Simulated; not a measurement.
# A spherical quantum dot from 28 to 32 electrons

Which level does each new electron take in a hard-walled sphere of radius 3.78 bohr*, with a point charge of +1 at the centre, and at which counts is the dot hardest to charge further? Each count tries a few candidate levels and keeps the lowest.

Method: non-relativistic spin-polarised Kohn-Sham, PBEsol, spherically averaged shells; computed with a radial solver, version 2.

## (1) The system

- well: a hard-walled sphere of radius 3.78 bohr*, with a point charge of +1 at the centre
- functional: PBEsol
- levels: named by radial order: 1s, 1p, 1d, 2s, 1f and so on
- units: effective atomic units, hartree* and bohr*
- configuration carried in: 1s2 1p6 1d10 2s(up 1, down 0) 1f(up 7, down 1) (N = 27, energy 136.704643)

The runs follow, count by count.

## (2) N = 28

Trying: add 1f down. Settings of this run:

```ini
kind = hard wall
xc = PBESOL
radius = 3.78  # bohr
z = 1  # e
electrons = 28
background = 0  # e
configuration = 1s2 1p6 1d10 2s(up 1, down 0) 1f(up 7, down 2)
```

Launch:

```
> python run_model.py task.json out
```

task.json names the series; the program runs every candidate in turn, and a move starts from the lowest state found so far. In the records, mag is the spin moment and err the last SCF error; their hartree and bohr are effective units.

Results of the run (chosen fields of its result record, rounded):

```text
{
  "status": "converged",
  "energy_total [hartree]": 146.806871,
  "energy_kinetic [hartree]": 38.50485,
  "energy_external [hartree]": -11.41229,
  "energy_hartree [hartree]": 132.9,
  "energy_xc [hartree]": -13.18572,
  "energy_background [hartree]": 0.0,
  "orbitals [level, occupation, hartree, mean radius in bohr]": [
    ["1s up", 1, 9.27512, 2.50807],
    ["1p up", 3, 9.46773, 2.67602],
    ["1d up", 5, 9.77595, 2.7612],
    ["2s up", 1, 10.1636, 1.40187],
    ["1f up", 7, 10.1975, 2.8282],
    ["1s down", 1, 9.33838, 2.54207],
    ["1p down", 3, 9.52409, 2.67345],
    ["1d down", 5, 9.83289, 2.75714],
    ["1f down", 2, 10.2558, 2.82498]
  ],
  "r2_mean [bohr^2]": 7.593954,
  "mag [bohr magneton]": 6,
  "err": 3.1e-10
}
```

Trying: add 2s down. Changed: configuration = 1s2 1p6 1d10 2s2 1f(up 7, down 1).

Result:

```text
{
  "status": "converged",
  "energy_total [hartree]": 146.90798,
  "energy_kinetic [hartree]": 38.26183,
  "energy_external [hartree]": -11.93799,
  "energy_hartree [hartree]": 133.7015,
  "energy_xc [hartree]": -13.11731,
  "energy_background [hartree]": 0.0,
  "orbitals [level, occupation, hartree, mean radius in bohr]": [
    ["1s up", 1, 9.31301, 2.59246],
    ["1p up", 3, 9.48895, 2.69911],
    ["1d up", 5, 9.79055, 2.77284],
    ["2s up", 1, 10.4073, 1.44424],
    ["1f up", 7, 10.2079, 2.83502],
    ["1s down", 1, 9.37254, 2.56902],
    ["1p down", 3, 9.55307, 2.689],
    ["1d down", 5, 9.85753, 2.76707],
    ["2s down", 1, 10.4201, 1.44876],
    ["1f down", 1, 10.2769, 2.83152]
  ],
  "r2_mean [bohr^2]": 7.474684,
  "mag [bohr magneton]": 6,
  "err": 2.6e-10
}
```

Trying: add 1g up. Changed: configuration = 1s2 1p6 1d10 2s(up 1, down 0) 1f(up 7, down 1) 1g(up 1, down 0).

Result:

```text
{
  "status": "converged",
  "energy_total [hartree]": 147.26414,
  "energy_kinetic [hartree]": 39.08816,
  "energy_external [hartree]": -11.40749,
  "energy_hartree [hartree]": 132.8387,
  "energy_xc [hartree]": -13.25519,
  "energy_background [hartree]": 0.0,
  "orbitals [level, occupation, hartree, mean radius in bohr]": [
    ["1s up", 1, 9.26458, 2.51151],
    ["1p up", 3, 9.45651, 2.67711],
    ["1d up", 5, 9.76441, 2.76175],
    ["2s up", 1, 10.1575, 1.39993],
    ["1f up", 7, 10.1857, 2.82848],
    ["1g up", 1, 10.7129, 2.88441],
    ["1s down", 1, 9.34654, 2.53401],
    ["1p down", 3, 9.53384, 2.66974],
    ["1d down", 5, 9.84368, 2.75484],
    ["1f down", 1, 10.2674, 2.82343]
  ],
  "r2_mean [bohr^2]": 7.60117,
  "mag [bohr magneton]": 8,
  "err": 1.2e-09
}
```

Trying: move 1f down to 2s down: the same state as a run above.

Trying: move 1f up to 1f down. Changed: configuration = 1s2 1p6 1d10 2s(up 1, down 0) 1f(up 6, down 3).

Result:

```text
{
  "status": "converged",
  "energy_total [hartree]": 146.853834,
  "energy_kinetic [hartree]": 38.50828,
  "energy_external [hartree]": -11.41232,
  "energy_hartree [hartree]": 132.8971,
  "energy_xc [hartree]": -13.13921,
  "energy_background [hartree]": 0.0,
  "orbitals [level, occupation, hartree, mean radius in bohr]": [
    ["1s up", 1, 9.28341, 2.50289],
    ["1p up", 3, 9.47704, 2.67437],
    ["1d up", 5, 9.78574, 2.76034],
    ["2s up", 1, 10.1652, 1.40455],
    ["1f up", 6, 10.2076, 2.82771],
    ["1s down", 1, 9.32784, 2.54724],
    ["1p down", 3, 9.51252, 2.67562],
    ["1d down", 5, 9.82071, 2.7584],
    ["1f down", 3, 10.2432, 2.82577]
  ],
  "r2_mean [bohr^2]": 7.594382,
  "mag [bohr magneton]": 4,
  "err": 4.2e-10
}
```

Trying: move 1f up to 2s down. Changed: configuration = 1s2 1p6 1d10 2s2 1f(up 6, down 2).

Result:

```text
{
  "status": "converged",
  "energy_total [hartree]": 146.965346,
  "energy_kinetic [hartree]": 38.26204,
  "energy_external [hartree]": -11.93761,
  "energy_hartree [hartree]": 133.7003,
  "energy_xc [hartree]": -13.05936,
  "energy_background [hartree]": 0.0,
  "orbitals [level, occupation, hartree, mean radius in bohr]": [
    ["1s up", 1, 9.32185, 2.58925],
    ["1p up", 3, 9.49843, 2.69776],
    ["1d up", 5, 9.80041, 2.7721],
    ["2s up", 1, 10.409, 1.44457],
    ["1f up", 6, 10.218, 2.83459],
    ["1s down", 1, 9.36133, 2.57383],
    ["1p down", 3, 9.54093, 2.69111],
    ["1d down", 5, 9.84479, 2.76832],
    ["2s down", 1, 10.4175, 1.44747],
    ["1f down", 2, 10.2638, 2.8323]
  ],
  "r2_mean [bohr^2]": 7.474824,
  "mag [bohr magneton]": 4,
  "err": 1.9e-09
}
```

| candidate | configuration | above the lowest (hartree*) |
| --- | --- | --- |
| add 1f down | 1s2 1p6 1d10 2s(up 1, down 0) 1f(up 7, down 2) | lowest |
| add 2s down | 1s2 1p6 1d10 2s2 1f(up 7, down 1) | 0.101 |
| add 1g up | 1s2 1p6 1d10 2s(up 1, down 0) 1f(up 7, down 1) 1g(up 1, down 0) | 0.457 |
| move 1f down to 2s down | 1s2 1p6 1d10 2s2 1f(up 7, down 1) | 0.101 |
| move 1f up to 1f down | 1s2 1p6 1d10 2s(up 1, down 0) 1f(up 6, down 3) | 0.0470 |
| move 1f up to 2s down | 1s2 1p6 1d10 2s2 1f(up 6, down 2) | 0.158 |

The series goes on from 1s2 1p6 1d10 2s(up 1, down 0) 1f(up 7, down 2).

## (3) N = 29

Trying: add 1f down. Settings of this run:

```ini
kind = hard wall
xc = PBESOL
radius = 3.78  # bohr
z = 1  # e
electrons = 29
background = 0  # e
configuration = 1s2 1p6 1d10 2s(up 1, down 0) 1f(up 7, down 3)
```

Results of the run (chosen fields of its result record, rounded):

```text
{
  "status": "converged",
  "energy_total [hartree]": 157.216438,
  "energy_kinetic [hartree]": 40.60651,
  "energy_external [hartree]": -11.74289,
  "energy_hartree [hartree]": 142.1288,
  "energy_xc [hartree]": -13.77596,
  "energy_background [hartree]": 0.0,
  "orbitals [level, occupation, hartree, mean radius in bohr]": [
    ["1s up", 1, 9.60118, 2.51953],
    ["1p up", 3, 9.79166, 2.68314],
    ["1d up", 5, 10.098, 2.76681],
    ["2s up", 1, 10.4929, 1.39648],
    ["1f up", 7, 10.5176, 2.83281],
    ["1s down", 1, 9.65383, 2.55809],
    ["1p down", 3, 9.83654, 2.68288],
    ["1d down", 5, 10.1428, 2.76411],
    ["1f down", 3, 10.5634, 2.83043]
  ],
  "r2_mean [bohr^2]": 7.64618,
  "mag [bohr magneton]": 5,
  "err": 1.5e-10
}
```

Trying: add 2s down. Changed: configuration = 1s2 1p6 1d10 2s2 1f(up 7, down 2).

Result:

```text
{
  "status": "converged",
  "energy_total [hartree]": 157.338372,
  "energy_kinetic [hartree]": 40.36289,
  "energy_external [hartree]": -12.26903,
  "energy_hartree [hartree]": 142.9398,
  "energy_xc [hartree]": -13.69533,
  "energy_background [hartree]": 0.0,
  "orbitals [level, occupation, hartree, mean radius in bohr]": [
    ["1s up", 1, 9.63846, 2.60216],
    ["1p up", 3, 9.81273, 2.70599],
    ["1d up", 5, 10.1126, 2.77838],
    ["2s up", 1, 10.738, 1.44088],
    ["1f up", 7, 10.528, 2.83961],
    ["1s down", 1, 9.68698, 2.58399],
    ["1p down", 3, 9.86478, 2.69812],
    ["1d down", 5, 10.1668, 2.7739],
    ["2s down", 1, 10.7482, 1.44376],
    ["1f down", 2, 10.5839, 2.83691]
  ],
  "r2_mean [bohr^2]": 7.529783,
  "mag [bohr magneton]": 5,
  "err": 2.2e-10
}
```

Trying: add 1g up. Changed: configuration = 1s2 1p6 1d10 2s(up 1, down 0) 1f(up 7, down 2) 1g(up 1, down 0).

Result:

```text
{
  "status": "converged",
  "energy_total [hartree]": 157.684895,
  "energy_kinetic [hartree]": 41.18875,
  "energy_external [hartree]": -11.73791,
  "energy_hartree [hartree]": 142.0664,
  "energy_xc [hartree]": -13.83234,
  "energy_background [hartree]": 0.0,
  "orbitals [level, occupation, hartree, mean radius in bohr]": [
    ["1s up", 1, 9.59063, 2.52286],
    ["1p up", 3, 9.78046, 2.68422],
    ["1d up", 5, 10.0865, 2.76735],
    ["2s up", 1, 10.4867, 1.3946],
    ["1f up", 7, 10.5059, 2.83309],
    ["1g up", 1, 11.0313, 2.88829],
    ["1s down", 1, 9.66154, 2.55086],
    ["1p down", 3, 9.84565, 2.67953],
    ["1d down", 5, 10.1529, 2.76202],
    ["1f down", 2, 10.5742, 2.82904]
  ],
  "r2_mean [bohr^2]": 7.653139,
  "mag [bohr magneton]": 7,
  "err": 1.1e-10
}
```

Trying: move 1f down to 2s down: the same state as a run above.

Trying: move 1f up to 1f down. Changed: configuration = 1s2 1p6 1d10 2s(up 1, down 0) 1f(up 6, down 4).

Result:

```text
{
  "status": "converged",
  "energy_total [hartree]": 157.251145,
  "energy_kinetic [hartree]": 40.60962,
  "energy_external [hartree]": -11.74311,
  "energy_hartree [hartree]": 142.1264,
  "energy_xc [hartree]": -13.74179,
  "energy_background [hartree]": 0.0,
  "orbitals [level, occupation, hartree, mean radius in bohr]": [
    ["1s up", 1, 9.60954, 2.51452],
    ["1p up", 3, 9.801, 2.68153],
    ["1d up", 5, 10.1078, 2.76596],
    ["2s up", 1, 10.4946, 1.39904],
    ["1f up", 6, 10.5277, 2.83233],
    ["1s down", 1, 9.64378, 2.56266],
    ["1p down", 3, 9.82559, 2.6848],
    ["1d down", 5, 10.1313, 2.76522],
    ["1f down", 4, 10.5515, 2.83112]
  ],
  "r2_mean [bohr^2]": 7.646503,
  "mag [bohr magneton]": 3,
  "err": 1.9e-10
}
```

Trying: move 1f up to 2s down. Changed: configuration = 1s2 1p6 1d10 2s2 1f(up 6, down 3).

Result:

```text
{
  "status": "converged",
  "energy_total [hartree]": 157.38297,
  "energy_kinetic [hartree]": 40.36297,
  "energy_external [hartree]": -12.26876,
  "energy_hartree [hartree]": 142.9391,
  "energy_xc [hartree]": -13.65028,
  "energy_background [hartree]": 0.0,
  "orbitals [level, occupation, hartree, mean radius in bohr]": [
    ["1s up", 1, 9.64734, 2.59904],
    ["1p up", 3, 9.82222, 2.70466],
    ["1d up", 5, 10.1224, 2.77764],
    ["2s up", 1, 10.7398, 1.44115],
    ["1f up", 6, 10.5382, 2.83918],
    ["1s down", 1, 9.67634, 2.58824],
    ["1p down", 3, 9.85332, 2.69999],
    ["1d down", 5, 10.1548, 2.77499],
    ["2s down", 1, 10.7459, 1.44282],
    ["1f down", 3, 10.5715, 2.83758]
  ],
  "r2_mean [bohr^2]": 7.52987,
  "mag [bohr magneton]": 3,
  "err": 1.7e-09
}
```

| candidate | configuration | above the lowest (hartree*) |
| --- | --- | --- |
| add 1f down | 1s2 1p6 1d10 2s(up 1, down 0) 1f(up 7, down 3) | lowest |
| add 2s down | 1s2 1p6 1d10 2s2 1f(up 7, down 2) | 0.122 |
| add 1g up | 1s2 1p6 1d10 2s(up 1, down 0) 1f(up 7, down 2) 1g(up 1, down 0) | 0.468 |
| move 1f down to 2s down | 1s2 1p6 1d10 2s2 1f(up 7, down 2) | 0.122 |
| move 1f up to 1f down | 1s2 1p6 1d10 2s(up 1, down 0) 1f(up 6, down 4) | 0.0347 |
| move 1f up to 2s down | 1s2 1p6 1d10 2s2 1f(up 6, down 3) | 0.167 |

Lowest: 1s2 1p6 1d10 2s(up 1, down 0) 1f(up 7, down 3).

## (4) N = 30

Trying: add 1f down. Settings of this run:

```ini
kind = hard wall
xc = PBESOL
radius = 3.78  # bohr
z = 1  # e
electrons = 30
background = 0  # e
configuration = 1s2 1p6 1d10 2s(up 1, down 0) 1f(up 7, down 4)
```

Results of the run (chosen fields of its result record, rounded):

```text
{
  "status": "converged",
  "energy_total [hartree]": 167.93371,
  "energy_kinetic [hartree]": 42.7234,
  "energy_external [hartree]": -12.07319,
  "energy_hartree [hartree]": 151.6641,
  "energy_xc [hartree]": -14.38057,
  "energy_background [hartree]": 0.0,
  "orbitals [level, occupation, hartree, mean radius in bohr]": [
    ["1s up", 1, 9.92666, 2.5308],
    ["1p up", 3, 10.1151, 2.69014],
    ["1d up", 5, 10.4196, 2.77231],
    ["2s up", 1, 10.8218, 1.3912],
    ["1f up", 7, 10.8374, 2.83733],
    ["1s down", 1, 9.96912, 2.57314],
    ["1p down", 3, 10.149, 2.69188],
    ["1d down", 5, 10.4529, 2.77079],
    ["1f down", 4, 10.8712, 2.83569]
  ],
  "r2_mean [bohr^2]": 7.695925,
  "mag [bohr magneton]": 4,
  "err": 2e-09
}
```

Trying: add 2s down. Changed: configuration = 1s2 1p6 1d10 2s2 1f(up 7, down 3).

Result:

```text
{
  "status": "converged",
  "energy_total [hartree]": 168.075945,
  "energy_kinetic [hartree]": 42.47939,
  "energy_external [hartree]": -12.59962,
  "energy_hartree [hartree]": 152.4844,
  "energy_xc [hartree]": -14.28827,
  "energy_background [hartree]": 0.0,
  "orbitals [level, occupation, hartree, mean radius in bohr]": [
    ["1s up", 1, 9.96332, 2.61164],
    ["1p up", 3, 10.136, 2.71273],
    ["1d up", 5, 10.4341, 2.7838],
    ["2s up", 1, 11.0684, 1.43761],
    ["1f up", 7, 10.8478, 2.84411],
    ["1s down", 1, 10.0013, 2.59806],
    ["1p down", 3, 10.1766, 2.70683],
    ["1d down", 5, 10.4764, 2.78045],
    ["2s down", 1, 11.0762, 1.4393],
    ["1f down", 3, 10.8913, 2.84209]
  ],
  "r2_mean [bohr^2]": 7.582278,
  "mag [bohr magneton]": 4,
  "err": 2.3e-10
}
```

Trying: add 1g up. Changed: configuration = 1s2 1p6 1d10 2s(up 1, down 0) 1f(up 7, down 3) 1g(up 1, down 0).

Result:

```text
{
  "status": "converged",
  "energy_total [hartree]": 168.412597,
  "energy_kinetic [hartree]": 43.30448,
  "energy_external [hartree]": -12.06809,
  "energy_hartree [hartree]": 151.6009,
  "energy_xc [hartree]": -14.42468,
  "energy_background [hartree]": 0.0,
  "orbitals [level, occupation, hartree, mean radius in bohr]": [
    ["1s up", 1, 9.91611, 2.53403],
    ["1p up", 3, 10.1039, 2.6912],
    ["1d up", 5, 10.4081, 2.77285],
    ["2s up", 1, 10.8157, 1.38938],
    ["1f up", 7, 10.8257, 2.83762],
    ["1g up", 1, 11.3492, 2.89211],
    ["1s down", 1, 9.97643, 2.56661],
    ["1p down", 3, 10.1576, 2.68882],
    ["1d down", 5, 10.4624, 2.76889],
    ["1f down", 3, 10.8813, 2.83441]
  ],
  "r2_mean [bohr^2]": 7.702623,
  "mag [bohr magneton]": 6,
  "err": 1.8e-09
}
```

Trying: move 1f down to 2s down: the same state as a run above.

Trying: move 1f up to 1f down. Changed: configuration = 1s2 1p6 1d10 2s(up 1, down 0) 1f(up 6, down 5).

Result:

```text
{
  "status": "converged",
  "energy_total [hartree]": 167.956843,
  "energy_kinetic [hartree]": 42.72627,
  "energy_external [hartree]": -12.07358,
  "energy_hartree [hartree]": 151.6622,
  "energy_xc [hartree]": -14.35805,
  "energy_background [hartree]": 0.0,
  "orbitals [level, occupation, hartree, mean radius in bohr]": [
    ["1s up", 1, 9.93508, 2.52595],
    ["1p up", 3, 10.1244, 2.68857],
    ["1d up", 5, 10.4294, 2.77148],
    ["2s up", 1, 10.8236, 1.39365],
    ["1f up", 6, 10.8475, 2.83685],
    ["1s down", 1, 9.95948, 2.57722],
    ["1p down", 3, 10.1386, 2.6936],
    ["1d down", 5, 10.442, 2.77178],
    ["1f down", 5, 10.8599, 2.83629]
  ],
  "r2_mean [bohr^2]": 7.69617,
  "mag [bohr magneton]": 2,
  "err": 1.8e-09
}
```

Trying: move 1f up to 2s down. Changed: configuration = 1s2 1p6 1d10 2s2 1f(up 6, down 4).

Result:

```text
{
  "status": "converged",
  "energy_total [hartree]": 168.108519,
  "energy_kinetic [hartree]": 42.47939,
  "energy_external [hartree]": -12.59945,
  "energy_hartree [hartree]": 152.484,
  "energy_xc [hartree]": -14.25538,
  "energy_background [hartree]": 0.0,
  "orbitals [level, occupation, hartree, mean radius in bohr]": [
    ["1s up", 1, 9.97224, 2.60861],
    ["1p up", 3, 10.1455, 2.71142],
    ["1d up", 5, 10.444, 2.78307],
    ["2s up", 1, 11.0701, 1.43783],
    ["1f up", 6, 10.8579, 2.84368],
    ["1s down", 1, 9.9912, 2.60186],
    ["1p down", 3, 10.1657, 2.70849],
    ["1d down", 5, 10.465, 2.78141],
    ["2s down", 1, 11.074, 1.43864],
    ["1f down", 4, 10.8796, 2.84268]
  ],
  "r2_mean [bohr^2]": 7.582328,
  "mag [bohr magneton]": 2,
  "err": 1.7e-09
}
```

| candidate | configuration | above the lowest (hartree*) |
| --- | --- | --- |
| add 1f down | 1s2 1p6 1d10 2s(up 1, down 0) 1f(up 7, down 4) | lowest |
| add 2s down | 1s2 1p6 1d10 2s2 1f(up 7, down 3) | 0.142 |
| add 1g up | 1s2 1p6 1d10 2s(up 1, down 0) 1f(up 7, down 3) 1g(up 1, down 0) | 0.479 |
| move 1f down to 2s down | 1s2 1p6 1d10 2s2 1f(up 7, down 3) | 0.142 |
| move 1f up to 1f down | 1s2 1p6 1d10 2s(up 1, down 0) 1f(up 6, down 5) | 0.0231 |
| move 1f up to 2s down | 1s2 1p6 1d10 2s2 1f(up 6, down 4) | 0.175 |

The series goes on from 1s2 1p6 1d10 2s(up 1, down 0) 1f(up 7, down 4).

From the same record, its empty bound levels (hartree) and its density (bohr, e/bohr³):

```text
empty: [["2p up", 11.724], ["1g up", 11.361], ["2d up", 12.503], ["2s down", 11.027], ["2p down", 11.805], ["1g down", 11.396], ["2d down", 12.547]]
r: [0.111, 0.2989, 0.4869, 0.6749, 0.8628, 1.051, 1.239, 1.427, 1.615, 1.803, 1.991, 2.179, 2.367, 2.554, 2.742, 2.93, 3.118, 3.306, 3.494, 3.682]
n: [0.389, 0.2655, 0.1816, 0.1255, 0.08923, 0.06762, 0.05767, 0.05775, 0.06754, 0.0873, 0.1168, 0.1542, 0.195, 0.2309, 0.2505, 0.2417, 0.1978, 0.1261, 0.05176, 0.006278]
```

(Continued in part 2 of 2.)
